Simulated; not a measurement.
This script for a single point in a Gaussian basis of BrGeHS, SMILES [SH][Ge][Br] with the program through its Python package holds a mistake.

Input file `brgehs.xyz`:
```text
4

S    -0.24430    1.05070   -0.98920
Ge   -0.92960   -0.81010   -0.04740
Br    0.90550   -1.89030    0.81560
H     0.32390    1.58950    0.20070
```

`run_energy.py`:
```python
"""Electronic structure of the BrGeHS molecule."""

import json
import sys

import dft as az

brgehs = az.Crystal.molecule_from_extxyz("brgehs.xyz")

calculation = brgehs.calculation()
calculation = calculation.basis(gaussian="6-31G*")
calculation = calculation.functional("pbe0")
print(calculation.to_yaml())
try:
    data = calculation.run(threads=1, pin="off").report
except az.DftError as error:
    sys.exit(f"{type(error).__name__}: {error}")

for key in ("converged", "etot", "reference_energy_ev", "n_frozen", "n_occupied", "n_virtual"):
    print(f"{key:22s} {data[key]}")
with open("brgehs.json", "w") as handle:
    json.dump({k: data[k] for k in ("free_energy_ev", "reference_energy_ev", "n_occupied", "n_virtual")}, handle, indent=1)
```

```console
$ python run_energy.py
crystal:
  periodic: [false, false, false]
  atoms:
    - { symbol: S, position_ang: [-0.2443, 1.0507, -0.9892] }
    - { symbol: Ge, position_ang: [-0.9296, -0.8101, -0.0474] }
    - { symbol: Br, position_ang: [0.9055, -1.8903, 0.8156] }
    - { symbol: H, position_ang: [0.3239, 1.5895, 0.2007] }
basis:
  gaussian:
    orbitals: "6-31G*"
hamiltonian:
  xc: pbe0

converged              True
Traceback (most recent call last):
  File "run_energy.py", line 20, in <module>
    print(f"{key:22s} {data[key]}")
                       ~~~~^^^^^
KeyError: 'etot'
```

What is wrong, and how is it mended?

The fault: the report has no such key (the free energy stands under free_energy_ev). Mended:

```diff
--- before
+++ after
@@ -18,3 +18,3 @@
 
-for key in ("converged", "etot", "reference_energy_ev", "n_frozen", "n_occupied", "n_virtual"):
+for key in ("converged", "free_energy_ev", "reference_energy_ev", "n_frozen", "n_occupied", "n_virtual"):
     print(f"{key:22s} {data[key]}")
```

With that change:

```console
$ python run_energy.py
crystal:
  periodic: [false, false, false]
  atoms:
    - { symbol: S, position_ang: [-0.2443, 1.0507, -0.9892] }
    - { symbol: Ge, position_ang: [-0.9296, -0.8101, -0.0474] }
    - { symbol: Br, position_ang: [0.9055, -1.8903, 0.8156] }
    - { symbol: H, position_ang: [0.3239, 1.5895, 0.2007] }
basis:
  gaussian:
    orbitals: "6-31G*"
hamiltonian:
  xc: pbe0

converged              True
free_energy_ev         -137382.36356397276
reference_energy_ev    -137382.36356397276
n_frozen               0
n_occupied             [42, 42]
n_virtual              [49, 49]
```

File `brgehs.json` afterwards:
```json
{
 "free_energy_ev": -137382.36356397276,
 "reference_energy_ev": -137382.36356397276,
 "n_occupied": [
  42,
  42
 ],
 "n_virtual": [
  49,
  49
 ]
}
```

What to keep in mind:
- Total energies depend on the basis set; only differences at equal settings carry meaning.
- The geometry is a force-field or estimated start, not a minimum of this method, and the basis set is short of its limit.
- Run time: 4.1 s on 1 thread of Arm Neoverse V1, on a shared host, peak memory 0.25 GiB.

(Lines on the test bed's own set-up are left out of the output.)
